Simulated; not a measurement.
# NbAs2: how settings move the results

This session on NbAs2 sets out to see how the k-point mesh shifted by half a step moves the results.

Computed with an electronic-structure code (DFT PBEsol, scalar-relativistic, plane waves, PAW, unless a step's input says otherwise).

1 further run of the same task is left out (for a known fault of the program).

### 1 The starting structure

It takes space group C2/m (No. 12, monoclinic). The conventional cell has a = 9.368 Å, b = 3.396 Å, c = 7.799 Å, α = 90.00°, β = 119.42°, γ = 90.00°. Nb (site symmetry m) is surrounded by 8 As at 2.66 to 2.74 Å and 1 Nb at 3.04 Å. As (site symmetry m) is surrounded by 5 Nb at 2.70 to 2.74 Å. As (site symmetry m) has 1 As at 2.44 Å and 3 Nb at 2.66 to 2.67 Å as nearest neighbours.

As a file:

```xyz
6
Lattice="4.6840 -1.6980 0.0000 4.6840 1.6980 0.0000 -3.8309 0.0000 6.7933" Properties=species:S:1:pos:R:3 pbc="T T T"
Nb    0.7217    0.0000    1.3349
Nb    4.8153    0.0000    5.4584
As    3.3872    0.0000    0.7364
As    2.1499    0.0000    6.0569
As    6.2483    0.0000    3.2064
As   -0.7112    0.0000    3.5868
```

The structure comes from the Crystallography Open Database; it is used as listed.

### 2 The base run, which the others are set against

Contents of input.yaml:

```yaml
crystal:
  lattice:
    - [4.684, -1.698, 0.0]
    - [4.684, 1.698, 0.0]
    - [-3.83093, 0.0, 6.79326]
  atoms:
    - { symbol: Nb, position: [0.1574, 0.1574, 0.1965] }
    - { symbol: Nb, position: [0.8426, 0.8426, 0.8035] }
    - { symbol: As, position: [0.4059, 0.4059, 0.1084] }
    - { symbol: As, position: [0.5941, 0.5941, 0.8916] }
    - { symbol: As, position: [0.86, 0.86, 0.472] }
    - { symbol: As, position: [0.14, 0.14, 0.528] }
basis:
  ecutwfc: 420
kpoints:
  mp_grid: { grid: [12, 12, 6] }
hamiltonian:
  xc: pbesol
scf:
  occupations: { method: gaussian, width: 0.1 }
output:
  forces: true
  stress: true
  eigenvalues: true
  populations: true
```

It was run beforehand and gave: -4707.7561 eV/atom at zero smearing, pressure -2.37 GPa, largest force 0.201 eV/Å, no gap on the mesh, in 7 SCF cycles and 74 s.

### 3 K-point mesh shifted by half a step set to 6×6×4

Contents of input.yaml:

```yaml
crystal:
  lattice:
    - [4.684, -1.698, 0.0]
    - [4.684, 1.698, 0.0]
    - [-3.83093, 0.0, 6.79326]
  atoms:
    - { symbol: Nb, position: [0.1574, 0.1574, 0.1965] }
    - { symbol: Nb, position: [0.8426, 0.8426, 0.8035] }
    - { symbol: As, position: [0.4059, 0.4059, 0.1084] }
    - { symbol: As, position: [0.5941, 0.5941, 0.8916] }
    - { symbol: As, position: [0.86, 0.86, 0.472] }
    - { symbol: As, position: [0.14, 0.14, 0.528] }
basis:
  ecutwfc: 420
kpoints:
  mp_grid: { grid: [6, 6, 4], shift: [0.5, 0.5, 0.5] }
hamiltonian:
  xc: pbesol
scf:
  occupations: { method: gaussian, width: 0.1 }
output:
  forces: true
  stress: true
  eigenvalues: true
```

Started as:

```
dft run input.yaml --threads 1 --pin off --max-ram 2560MiB --backend cpu --events-out ev --progress --plain --runs-dir out
```

### 4 K-point mesh shifted by half a step: 8×8×4

Changes to input.yaml since step 3:

```diff
@@ -15,3 +15,3 @@
 kpoints:
-  mp_grid: { grid: [6, 6, 4], shift: [0.5, 0.5, 0.5] }
+  mp_grid: { grid: [8, 8, 4], shift: [0.5, 0.5, 0.5] }
 hamiltonian:
```

### 5 K-point mesh shifted by half a step set to 10×10×6

Changes to input.yaml since step 4:

```diff
@@ -15,3 +15,3 @@
 kpoints:
-  mp_grid: { grid: [8, 8, 4], shift: [0.5, 0.5, 0.5] }
+  mp_grid: { grid: [10, 10, 6], shift: [0.5, 0.5, 0.5] }
 hamiltonian:
```

(Steps that only read results are left out.)

What results come out of these runs, taken together? Wanted: largest energy shift, k-point mesh shifted by half a step.

**Answer**, as computed:

| quantity | value |
| --- | --- |
| largest energy shift, k-point mesh shifted by half a step | -0.55 meV/atom at 6×6×4 |

In words: The densest shifted mesh lands 0.08 meV/atom from the base run.

Time and hardware: 4 of the runs behind this (PBEsol single point; inputs of 6 atoms) took 10 to 74 s of wall time each, on one thread of Intel Xeon Platinum 8375C (Ice Lake). The hosts were shared, and the program was a development build.
